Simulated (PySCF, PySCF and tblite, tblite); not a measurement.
# C₇H₁₂O: conformers and averaged spectra

Aim: find the conformers of C₇H₁₂O (`O=CC1CCCCC1`), weigh them, and average their properties.

Programs: PySCF 2.14.0 with density-fitted response routines of our own, and tblite 0.8.0. All values are computed, except where a source is named. Atoms count from 0 throughout.

### Step 1. The molecule as given

20 atoms, charge 0, multiplicity 1; geometry from: MMFF94s geometry.

Bonds of the start (Å): C1–C2 1.50, C1–H8 1.12, C2–C3 1.53, C2–C7 1.54, C2–H9 1.10, C3–C4 1.53, C3–H10 1.09, C3–H11 1.11, C4–C5 1.53, C4–H12 1.09, C4–H13 1.09, C5–C6 1.53, C5–H14 1.10, C5–H15 1.08, C6–C7 1.53, C6–H16 1.10, C6–H17 1.09, C7–H18 1.10, C7–H19 1.09, O0–C1 1.23.

### Step 2. GFN2-xTB relaxation, conformer 1

What the job is given:

```
{"job": {"xc": "GFN2-xTB", "basis": "xTB", "kind": "relax"}, "charge": 0, "multiplicity": 1}
O      3.273600     0.241000    -0.454800
C      2.477500    -0.503100     0.108800
C      1.045600    -0.175000     0.433800
C      0.137700    -1.305500    -0.064800
C     -1.339800    -1.014200     0.191400
C     -1.754600     0.321500    -0.433000
C     -0.859800     1.464700     0.054300
C      0.623300     1.170900    -0.181900
H      2.832300    -1.492600     0.489100
H      0.958900    -0.101700     1.527700
H      0.302500    -1.489500    -1.129000
H      0.403200    -2.250000     0.454400
H     -1.956900    -1.815400    -0.227900
H     -1.531300    -0.994000     1.260300
H     -2.798000     0.545500    -0.179000
H     -1.691400     0.255900    -1.511300
H     -1.026800     1.624900     1.133600
H     -1.140800     2.385500    -0.450900
H      0.810000     1.161400    -1.261000
H      1.229600     1.980400     0.237200
```

Command:

```bash
$ OMP_NUM_THREADS=1 python ens_run.py task.json out
```

The driver reads the study from task.json and runs its stages one after another.

The program printed:

```text
step      E/eV     max force
  0    -684.90845    2.123
  1    -684.92139    2.769
  2    -684.96180    0.295
  3    -684.96564    0.187
  4    -684.97205    0.145
  5    -684.97355    0.157
  6    -684.97711    0.138
  7    -684.97865    0.097
  8    -684.97969    0.068
  9    -684.98043    0.099
 10    -684.98169    0.148
 11    -684.98327    0.147
 12    -684.98477    0.089
 13    -684.98570    0.069
 14    -684.98631    0.067
 15    -684.98687    0.085
 16    -684.98740    0.063
 17    -684.98779    0.047
 18    -684.98807    0.036
 19    -684.98807    0.036
 20    -684.98819    0.030
 21    -684.98847    0.058
 22    -684.98854    0.060
 23    -684.98863    0.043
 24    -684.98890    0.019
 25    -684.98895    0.020
 26    -684.98910    0.021
 27    -684.98916    0.020
 28    -684.98921    0.016
 29    -684.98924    0.017
 30    -684.98928    0.014
 31    -684.98933    0.016
 32    -684.98937    0.018
 33    -684.98940    0.016
 34    -684.98944    0.014
 35    -684.98949    0.018
 36    -684.98953    0.017
 37    -684.98957    0.014
 38    -684.98960    0.013
 39    -684.98963    0.013
 40    -684.98965    0.009
 41    -684.98966    0.007
 42    -684.98967    0.006
 43    -684.98968    0.006
 44    -684.98969    0.009
 45    -684.98971    0.011
 46    -684.98972    0.012
 47    -684.98974    0.012
 48    -684.98976    0.012
 49    -684.98978    0.008
 50    -684.98979    0.006
 51    -684.98980    0.006
 52    -684.98981    0.006
 53    -684.98982    0.005
 54    -684.98982    0.005
 55    -684.98982    0.005
 56    -684.98983    0.005
 57    -684.98983    0.005
 58    -684.98984    0.004
 59    -684.98984    0.005
 60    -684.98984    0.005
 61    -684.98985    0.005
 62    -684.98985    0.004
```

Relaxing gained 0.081 eV and moved the atoms by 0.06 Å on average (rms).

GFN2-xTB relaxation, conformer 2:

What the job is given:

```
{"job": {"xc": "GFN2-xTB", "basis": "xTB", "kind": "relax"}, "charge": 0, "multiplicity": 1}
O      2.201200     0.540300    -1.644800
C      2.090900     0.204600    -0.479900
C      1.002100     0.644400     0.479300
C      0.442500    -0.546900     1.242400
C     -0.469000    -1.439100     0.407300
C     -1.594000    -0.631100    -0.247900
C     -1.040300     0.536900    -1.066600
C     -0.113400     1.432100    -0.228400
H      2.880900    -0.438800    -0.014400
H      1.483200     1.319100     1.193400
H      1.259500    -1.165300     1.650000
H     -0.130900    -0.191000     2.115800
H      0.116700    -1.933200    -0.369900
H     -0.893800    -2.229300     1.021800
H     -2.261900    -0.238000     0.536200
H     -2.192300    -1.281500    -0.876900
H     -1.871800     1.133900    -1.450900
H     -0.499000     0.138700    -1.931900
H      0.303200     2.211400    -0.869500
H     -0.718900     1.943400     0.531900
```

The program printed:

```text
step      E/eV     max force
  0    -684.90545    1.534
  1    -684.92460    1.908
  2    -684.94628    0.204
  3    -684.95048    0.174
  4    -684.95860    0.152
  5    -684.96179    0.179
  6    -684.96441    0.163
  7    -684.96605    0.100
  8    -684.96716    0.085
  9    -684.96801    0.095
 10    -684.96920    0.118
 11    -684.97118    0.163
 12    -684.97410    0.162
 13    -684.97701    0.113
 14    -684.97880    0.083
 15    -684.97974    0.081
 16    -684.98047    0.083
 17    -684.98119    0.060
 18    -684.98176    0.046
 19    -684.98211    0.041
 20    -684.98234    0.040
 21    -684.98254    0.034
 22    -684.98254    0.034
 23    -684.98263    0.032
 24    -684.98276    0.028
 25    -684.98282    0.046
 26    -684.98293    0.042
 27    -684.98313    0.034
 28    -684.98323    0.027
 29    -684.98339    0.034
 30    -684.98356    0.036
 31    -684.98374    0.036
 32    -684.98390    0.036
 33    -684.98405    0.026
 34    -684.98418    0.025
 35    -684.98430    0.031
 36    -684.98443    0.031
 37    -684.98458    0.035
 38    -684.98476    0.036
 39    -684.98493    0.025
 40    -684.98504    0.024
 41    -684.98514    0.024
 42    -684.98525    0.024
 43    -684.98537    0.022
 44    -684.98547    0.021
 45    -684.98553    0.016
 46    -684.98556    0.011
 47    -684.98558    0.010
 48    -684.98561    0.011
 49    -684.98563    0.012
 50    -684.98565    0.013
 51    -684.98568    0.011
 52    -684.98569    0.008
 53    -684.98570    0.008
 54    -684.98571    0.009
 55    -684.98573    0.009
 56    -684.98574    0.009
 57    -684.98576    0.009
 58    -684.98577    0.010
 59    -684.98578    0.010
 60    -684.98579    0.007
 61    -684.98579    0.006
 62    -684.98580    0.004
 63    -684.98580    0.004
```

Relaxing gained 0.080 eV and moved the atoms by 0.09 Å on average (rms).

### Step 3. GFN2-xTB relaxation, conformer 3

What the job is given:

```
{"job": {"xc": "GFN2-xTB", "basis": "xTB", "kind": "relax"}, "charge": 0, "multiplicity": 1}
O      3.392400    -0.567200    -0.862800
C      2.402600    -0.723800    -0.146400
C      1.072100    -0.093600    -0.396300
C      0.694600     0.832900     0.761600
C     -0.704000     1.412800     0.610400
C     -1.756100     0.324500     0.391500
C     -1.385600    -0.588000    -0.774200
C      0.017400    -1.177800    -0.600500
H      2.479000    -1.369500     0.763100
H      1.142400     0.507500    -1.311200
H      0.740600     0.266300     1.713300
H      1.424600     1.633800     0.856300
H     -0.965500     2.011000     1.496400
H     -0.706100     2.096600    -0.258300
H     -2.731900     0.793200     0.211800
H     -1.847900    -0.269200     1.322900
H     -1.432300    -0.021600    -1.705600
H     -2.123200    -1.405100    -0.848100
H      0.013300    -1.870600     0.254300
H      0.268200    -1.781600    -1.481200
```

The program printed:

```text
step      E/eV     max force
  0    -684.90057    2.364
  1    -684.91530    3.177
  2    -684.96787    0.319
  3    -684.97103    0.156
  4    -684.97502    0.203
  5    -684.97718    0.167
  6    -684.97950    0.104
  7    -684.98143    0.104
  8    -684.98347    0.133
  9    -684.98512    0.104
 10    -684.98654    0.097
 11    -684.98781    0.089
 12    -684.98897    0.108
 13    -684.98983    0.063
 14    -684.99038    0.042
 15    -684.99073    0.054
 16    -684.99101    0.069
 17    -684.99127    0.051
 18    -684.99150    0.034
 19    -684.99150    0.034
 20    -684.99160    0.026
 21    -684.99180    0.025
 22    -684.99187    0.028
 23    -684.99203    0.027
 24    -684.99215    0.027
 25    -684.99225    0.028
 26    -684.99233    0.024
 27    -684.99241    0.020
 28    -684.99248    0.017
 29    -684.99252    0.016
 30    -684.99257    0.013
 31    -684.99260    0.014
 32    -684.99263    0.013
 33    -684.99266    0.012
 34    -684.99268    0.011
 35    -684.99270    0.011
 36    -684.99273    0.013
 37    -684.99275    0.011
 38    -684.99277    0.010
 39    -684.99278    0.006
 40    -684.99279    0.004
```

The energy fell by 0.092 eV, and the atoms moved 0.05 Å (root mean square).

GFN2-xTB relaxation, conformer 4:

What the job is given:

```
{"job": {"xc": "GFN2-xTB", "basis": "xTB", "kind": "relax"}, "charge": 0, "multiplicity": 1}
O      3.262500    -0.177600    -0.674200
C      2.040800     0.047300    -0.675700
C      1.126500    -0.473500     0.420200
C      0.082800    -1.425000    -0.181700
C     -1.037500    -0.728900    -0.929100
C     -1.687900     0.372500    -0.106000
C     -0.648700     1.381100     0.388200
C      0.481300     0.702100     1.175100
H      1.585300     0.633000    -1.469600
H      1.744700    -1.030400     1.123900
H      0.568300    -2.157700    -0.839400
H     -0.368000    -2.012600     0.647900
H     -0.645600    -0.297700    -1.855000
H     -1.792600    -1.461400    -1.231200
H     -2.203900    -0.064400     0.756600
H     -2.444900     0.891100    -0.688800
H     -1.137100     2.124800     1.035200
H     -0.232900     1.919400    -0.461700
H      1.232700     1.448000     1.440400
H      0.069000     0.320700     2.121800
```

The program printed:

```text
step      E/eV     max force
  0    -684.80425    3.102
  1    -684.81885    3.992
  2    -684.89595    0.512
  3    -684.89954    0.146
  4    -684.90287    0.258
  5    -684.90546    0.268
  6    -684.90756    0.148
  7    -684.90888    0.113
  8    -684.91022    0.144
  9    -684.91132    0.172
 10    -684.91229    0.135
 11    -684.91332    0.105
 12    -684.91478    0.184
 13    -684.91668    0.220
 14    -684.91838    0.167
 15    -684.91932    0.061
 16    -684.91984    0.070
 17    -684.92024    0.087
 18    -684.92056    0.083
 19    -684.92083    0.047
 20    -684.92104    0.066
 21    -684.92123    0.077
 22    -684.92138    0.051
 23    -684.92146    0.024
 24    -684.92146    0.024
 25    -684.92148    0.022
 26    -684.92153    0.015
 27    -684.92155    0.014
 28    -684.92160    0.023
 29    -684.92163    0.018
 30    -684.92167    0.019
 31    -684.92171    0.023
 32    -684.92177    0.024
 33    -684.92183    0.023
 34    -684.92191    0.025
 35    -684.92198    0.023
 36    -684.92204    0.023
 37    -684.92209    0.017
 38    -684.92213    0.014
 39    -684.92217    0.014
 40    -684.92220    0.012
 41    -684.92222    0.010
 42    -684.92224    0.009
 43    -684.92226    0.011
 44    -684.92228    0.011
 45    -684.92230    0.010
 46    -684.92232    0.011
 47    -684.92233    0.008
 48    -684.92234    0.006
 49    -684.92235    0.005
 50    -684.92235    0.003
```

Relaxing gained 0.118 eV and moved the atoms by 0.06 Å on average (rms).

### Step 4. DFT optimisation, start 1: PBE0-D3(BJ)/def2-SVP

What the job is given:

```
{"job": {"kind": "geom", "xc": "PBE0", "basis": "def2-SVP", "d3": "d3bj", "grid": 1, "maxiter": 40}, "charge": 0, "multiplicity": 1}
O      3.255509     0.210777    -0.427021
C      2.472702    -0.484571     0.155757
C      1.027939    -0.163220     0.418295
C      0.139542    -1.305575    -0.091576
C     -1.326916    -1.003882     0.203717
C     -1.739968     0.320483    -0.431653
C     -0.857339     1.455985     0.078323
C      0.610764     1.163603    -0.212309
H      2.778699    -1.473258     0.559101
H      0.913249    -0.104167     1.509030
H      0.277797    -1.410746    -1.170081
H      0.432617    -2.246156     0.380444
H     -1.951256    -1.812953    -0.180615
H     -1.476026    -0.949834     1.284723
H     -2.786608     0.530462    -0.202892
H     -1.642473     0.246187    -1.516976
H     -0.999935     1.569771     1.155873
H     -1.147189     2.394559    -0.397430
H      0.770814     1.108012    -1.290846
H      1.242929     1.965204     0.173101
```

The program printed:

```text
step      E/eV     max force
  0     -9484.55924   0.8831
  1     -9484.60696   0.1724
  2     -9484.60869   0.0684
  3     -9484.60868   0.0254
  4     -9484.60852   0.0393
  5     -9484.60862   0.0087
```

Run time: 1.8 min. Hardware: 1 thread of Intel Xeon Platinum 8259CL at 2.50GHz, shared host; peak memory 0.73 GiB.

Gain 0.049 eV; displacement 0.03 Å root mean square.

### Step 5. DFT optimisation, start 2: PBE0-D3(BJ)/def2-SVP

What the job is given:

```
{"job": {"kind": "geom", "xc": "PBE0", "basis": "def2-SVP", "d3": "d3bj", "grid": 1, "maxiter": 40}, "charge": 0, "multiplicity": 1}
O      2.168297     0.579299    -1.633988
C      2.017600     0.174273    -0.516366
C      0.983097     0.646114     0.471239
C      0.422263    -0.526373     1.281036
C     -0.430084    -1.427055     0.391475
C     -1.568341    -0.627982    -0.235020
C     -1.011844     0.526662    -1.061641
C     -0.138730     1.438490    -0.203477
H      2.692248    -0.603019    -0.098396
H      1.534303     1.309015     1.153971
H      1.240548    -1.098913     1.724484
H     -0.192663    -0.135179     2.094499
H      0.193635    -1.848961    -0.400448
H     -0.831838    -2.254141     0.980531
H     -2.212023    -0.234710     0.555767
H     -2.174851    -1.278674    -0.867789
H     -1.830927     1.106213    -1.491781
H     -0.415034     0.130632    -1.884775
H      0.299564     2.218878    -0.827487
H     -0.750368     1.916111     0.565129
```

The program printed:

```text
step      E/eV     max force
  0     -9484.55342   0.7195
  1     -9484.59927   0.2668
  2     -9484.60471   0.4004
  3     -9484.59751   0.9190
  4     -9484.60683   0.0803
  5     -9484.60748   0.0185
```

Run time: 1.8 min. Hardware: 1 thread of Intel Xeon Platinum 8259CL at 2.50GHz, shared host; peak memory 0.74 GiB.

Gain 0.054 eV; displacement 0.06 Å root mean square.

### Step 6. DFT optimisation, start 3: PBE0-D3(BJ)/def2-SVP

What the job is given:

```
{"job": {"kind": "geom", "xc": "PBE0", "basis": "def2-SVP", "d3": "d3bj", "grid": 1, "maxiter": 40}, "charge": 0, "multiplicity": 1}
O      3.375154    -0.563876    -0.857631
C      2.404266    -0.703226    -0.168871
C      1.059424    -0.080643    -0.408999
C      0.687707     0.810450     0.783028
C     -0.699675     1.413606     0.585751
C     -1.741937     0.313958     0.408991
C     -1.377377    -0.574851    -0.775865
C      0.007922    -1.184082    -0.582512
H      2.437750    -1.337326     0.741565
H      1.108225     0.525628    -1.318799
H      0.698223     0.212022     1.697374
H      1.428525     1.605304     0.891078
H     -0.953563     2.034218     1.447263
H     -0.694784     2.054268    -0.298666
H     -2.727270     0.756757     0.252632
H     -1.787474    -0.292259     1.316574
H     -1.387694     0.019445    -1.691995
H     -2.114536    -1.372568    -0.886004
H      0.005111    -1.821652     0.304994
H      0.266853    -1.804494    -1.442945
```

The program printed:

```text
step      E/eV     max force
  0     -9484.50556   0.7202
  1     -9484.54647   0.7148
  2     -9484.54790   0.4409
  3     -9484.55158   0.0182
```

It took 76 s on 1 thread of Intel Xeon Platinum 8259CL at 2.50GHz, shared host; peak memory 0.72 GiB.

Gain 0.046 eV; displacement 0.03 Å root mean square.

### Step 7. DFT optimisation, start 4: PBE0-D3(BJ)/def2-SVP

What the job is given:

```
{"job": {"kind": "geom", "xc": "PBE0", "basis": "def2-SVP", "d3": "d3bj", "grid": 1, "maxiter": 40}, "charge": 0, "multiplicity": 1}
O      3.199454    -0.121339    -0.743799
C      2.014680     0.055482    -0.677618
C      1.130223    -0.472281     0.417660
C      0.070840    -1.431842    -0.147296
C     -1.013487    -0.713940    -0.945982
C     -1.670329     0.374407    -0.103298
C     -0.626543     1.378697     0.374220
C      0.461332     0.679509     1.184679
H      1.491510     0.642296    -1.455188
H      1.775054    -1.027296     1.108611
H      0.559367    -2.184133    -0.770471
H     -0.395834    -1.949719     0.694222
H     -0.587895    -0.271677    -1.848168
H     -1.763839    -1.442320    -1.261002
H     -2.155700    -0.081877     0.762749
H     -2.438774     0.884727    -0.687061
H     -1.102182     2.138481     0.998232
H     -0.188536     1.888703    -0.485266
H      1.222230     1.400729     1.491095
H      0.013279     0.264072     2.090648
```

The program printed:

```text
step      E/eV     max force
  0     -9484.41505   0.7126
  1     -9484.46050   0.1522
  2     -9484.46141   0.0201
```

Wall time 54 s (1 thread of Intel Xeon Platinum 8259CL at 2.50GHz, shared host); peak memory 0.73 GiB.

Relaxing gained 0.046 eV and moved the atoms by 0.03 Å on average (rms).

### Step 8. Shieldings, conformer 1: wB97X-D/pcSseg-1 in chloroform

What the job is given:

```
{"job": {"xc": "wB97X-D", "basis": "pcSseg-1", "solvent": "chloroform", "kind": "nmr", "pop": true}, "charge": 0, "multiplicity": 1}
O      3.247501     0.204393    -0.466591
C      2.481290    -0.489111     0.146499
C      1.034757    -0.162320     0.405371
C      0.137304    -1.310959    -0.075309
C     -1.333931    -1.010320     0.188749
C     -1.750090     0.324139    -0.421633
C     -0.859260     1.462132     0.066256
C      0.614313     1.172575    -0.194324
H      2.817044    -1.473332     0.572748
H      0.937184    -0.116638     1.510475
H      0.293209    -1.451224    -1.160542
H      0.433759    -2.256629     0.408709
H     -1.960961    -1.827326    -0.203184
H     -1.505976    -0.981599     1.280126
H     -2.806781     0.536005    -0.192096
H     -1.679120     0.255381    -1.522473
H     -1.017046     1.606257     1.150894
H     -1.149267     2.409863    -0.415020
H      0.806605     1.142235    -1.280954
H      1.254317     1.977161     0.199264
```

The program printed:

```text
coarse grid: 16128 points
cycle   1  E = -348.8524873755  dE =  1.342e+00  |g| = 7.958e-01  |ddm| = 3.863e+00
cycle   2  E = -348.7406108350  dE =  1.119e-01  |g| = 1.171e+00  |ddm| = 1.528e+00
cycle   3  E = -348.9806677311  dE = -2.401e-01  |g| = 5.010e-02  |ddm| = 9.537e-01
cycle   4  E = -348.9811888773  dE = -5.211e-04  |g| = 3.591e-02  |ddm| = 7.026e-02
cycle   5  E = -348.9814969112  dE = -3.080e-04  |g| = 6.195e-03  |ddm| = 3.610e-02
cycle   6  E = -348.9815090771  dE = -1.217e-05  |g| = 1.628e-03  |ddm| = 1.032e-02
cycle   7  E = -348.9815102368  dE = -1.160e-06  |g| = 5.508e-04  |ddm| = 5.082e-03
final grid: 154128 points
cycle   8  E = -349.0466711058  dE = -2.327e-04  |g| = 4.402e-03  |ddm| = 5.421e-02
cycle   9  E = -349.0466756837  dE = -4.578e-06  |g| = 3.240e-03  |ddm| = 1.127e-02
cycle  10  E = -349.0466779566  dE = -2.273e-06  |g| = 7.674e-04  |ddm| = 2.633e-03
cycle  11  E = -349.0466780956  dE = -1.390e-07  |g| = 4.367e-04  |ddm| = 1.764e-03
cycle  12  E = -349.0466781324  dE = -3.676e-08  |g| = 7.395e-05  |ddm| = 3.215e-04
cycle  13  E = -349.0466781343  dE = -1.893e-09  |g| = 1.725e-05  |ddm| = 2.090e-04
cycle  14  E = -349.0466781344  dE = -1.312e-10  |g| = 5.944e-06  |ddm| = 4.082e-05
converged SCF energy = -349.0466781344

GIAO shielding tensors (ppm)
atom      isotropic    diamagn.    paramagn.     s11        s22        s33       span
  0 O     -308.940     400.505    -709.445   -901.538   -409.234    383.952   1285.490
  1 C      -29.463     246.329    -275.792   -125.625    -48.882     86.119    211.744
  2 C      132.415     251.188    -118.773    103.267    136.309    157.668     54.401
  3 C      157.153     248.389     -91.236    153.091    157.506    160.861      7.771
  4 C      156.791     246.071     -89.280    154.147    157.731    158.494      4.347
  5 C      157.220     246.705     -89.485    153.734    158.367    159.557      5.823
  6 C      158.462     245.994     -87.531    154.762    159.097    161.527      6.765
  7 C      158.866     247.230     -88.364    153.301    159.376    163.921     10.620
  8 H       21.686      26.663      -4.977     19.122     19.801     26.135      7.013
  9 H       29.517      32.202      -2.685     25.744     28.506     34.301      8.557
 10 H       30.600      31.629      -1.029     27.328     28.418     36.054      8.726
 11 H       29.365      30.857      -1.492     25.138     26.782     36.174     11.035
 12 H       29.645      29.225       0.420     24.669     27.546     36.719     12.050
 13 H       30.145      30.589      -0.445     26.265     28.188     35.981      9.716
 14 H       29.839      28.898       0.942     24.966     27.659     36.893     11.927
 15 H       30.344      30.429      -0.084     26.608     28.267     36.157      9.549
 16 H       30.290      30.578      -0.288     26.569     28.138     36.163      9.594
 17 H       29.729      29.271       0.458     24.611     27.700     36.876     12.265
 18 H       30.418      32.011      -1.593     26.604     28.865     35.786      9.182
 19 H       29.742      31.073      -1.331     24.797     28.181     36.248     11.451
```

Run time: 58 s. Hardware: 1 thread of Intel Xeon Platinum 8259CL at 2.50GHz, shared host; peak memory 1.3 GiB.

In short: HOMO -9.27 eV, LUMO 1.34 eV; dipole 3.50 D.

[end of part 1 of 4]
